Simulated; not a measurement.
**Ni3Pt: one candidate of a structure search**

Where does this trial cell of Ni3Pt go when cell and atoms are let free?

Program: an electronic-structure code. Level of theory: DFT PBE, scalar-relativistic, plane waves, PAW. These are calculated values, not measurements.

### Step 1. The structure to begin with

The structure is trigonal, space group P-3m1 (No. 164). Conventional cell: a = 3.392 Å, b = 3.392 Å, c = 4.757 Å, α = 90.00°, β = 90.00°, γ = 120.00°. Around Ni (site symmetry 3m) lie 6 Ni at 1.96 Å. Around Ni (site symmetry -3m) lie 6 Ni at 1.96 Å. Pt (site symmetry -3m) has 2 Ni at 2.38 Å as nearest neighbours.

Coordinates:

```cif
data_structure
_symmetry_space_group_name_H-M 'P 1'
_symmetry_Int_Tables_number 1
_cell_length_a 3.3919
_cell_length_b 3.3919
_cell_length_c 4.7568
_cell_angle_alpha 90.000
_cell_angle_beta 90.000
_cell_angle_gamma 120.000
_cell_volume 47.40
loop_
_atom_site_label
_atom_site_type_symbol
_atom_site_fract_x
_atom_site_fract_y
_atom_site_fract_z
_atom_site_occupancy
Ni1 Ni 0.33333 0.66667 0.50299 1
Ni2 Ni 0.66667 0.33333 0.49701 1
Ni3 Ni 0.00000 0.00000 0.50000 1
Pt1 Pt 0.00000 0.00000 0.00000 1
```

The cell is invented: random cell by space group and Wyckoff sites (P-3m1, No. 164). Lengths come from tabulated atomic sizes and are only a guess.

### Step 2. A first look at the guess

input.yaml reads:

```yaml
crystal:
  lattice:
    - [3.39194476, 0.0, 0.0]
    - [-1.69597238, 2.93751033, 0.0]
    - [0.0, 0.0, 4.75678019]
  atoms:
    - { symbol: Ni, position: [0.33333333, 0.66666667, 0.50298985], spin: -2.0 }
    - { symbol: Ni, position: [0.66666667, 0.33333333, 0.49701015], spin: 2.0 }
    - { symbol: Ni, position: [0.0, 0.0, 0.5], spin: -2.0 }
    - { symbol: Pt, position: [0.0, 0.0, 0.0] }
basis:
  ecutwfc: 420
kpoints:
  mp_grid: { grid: [6, 6, 4] }
hamiltonian:
  xc: pbe
scf:
  occupations: { method: gaussian, width: 0.1 }
  lower_state_search: "off"
output:
  forces: true
  stress: true
  eigenvalues: true
  populations: true
magnetization:
  spin_polarized: true
```

Launch:

```bash
$ dft run input.yaml --threads 4 --pin off --max-ram 8192MiB --backend cpu --events-out ev --progress --plain --runs-dir out
```

Standard output, cut to the lines that bear on the results:

```text
Warning: RAYON_NUM_THREADS=4 ignored (pool sized by the plan → 4); use --threads N
[...]
Pseudopotentials: kind: paw
Pseudopotential: Ni, paw, valence charge 18, recommended cutoff 420 eV (normal), Ni.paw
Pseudopotential: Pt, paw, valence charge 18, recommended cutoff 420 eV (normal), Pt.paw
Functional definition: PBE
[...]
Crystal: 4 atoms, lattice volume = 47.396 Å³
Basis set: ecut = 420 eV, 915 PW (Γ), exchange–correlation on 48×48×64 points (8 copies of the dense FFT grid, shifted against one another)
Bands: 47, of which v1, the nominal top of the filled ones, is band 36 counted from 1 (35 counted from 0)
Symmetry: 6 space group operations
Space group: P3m1 (ITA 156), of the structure as read, at distance tolerance 3.6e-5 Å
[...]
Fermi energy:    19.640241 eV
[...]
--- Forces (eV/Å), atoms counted from 1 ---
  atom   1  Ni    -0.00000000     0.00000000     0.46725147
  atom   2  Ni     0.00000000    -0.00000000    -0.46724984
  atom   3  Ni     0.00000000    -0.00000000    -0.00000404
  atom   4  Pt     0.00000000    -0.00000000    -0.00000043
[...]
--- Stress (GPa, compression-positive) ---
      157.645196       0.000000      -0.000000
        0.000000     157.645196      -0.000000
       -0.000000      -0.000000       6.755979
  P = ⅓ Tr σ = 107.3488 GPa (1073.488 kbar)
--- Band table (eV; the first three rows and the last of 48) ---
[...]
--- Löwdin populations: 4 sites ---
  site symbol       q [e]    m [muB]
     0     Ni     17.7414    -0.4350
     1     Ni     17.7414    -0.4350
     2     Ni     17.8283    -0.4395
     3     Pt     18.0706    -0.1966
  spilling = 0.008587 (of n_electrons = 72.000000)
```

It took 5.9 s on 4 threads of Intel Xeon Gold 6455B (Sapphire Rapids), shared host; peak memory 0.45 GiB.

By site:

```
atom  moment in the atom's sphere (μB)  Löwdin electrons
 Ni1                             -0.43             17.74
 Ni2                             -0.43             17.74
 Ni3                             -0.43             17.83
 Pt4                             -0.16             18.07
```

The Löwdin counts miss 0.62 of the 72 electrons, which the atomic orbitals do not span, so they are no charges.

The probe gives pressure 107.3 GPa, largest force 0.47 eV/Å, gap on this mesh none (metal). A cheap, loose relaxation comes first.

[end of part 1 of 3]
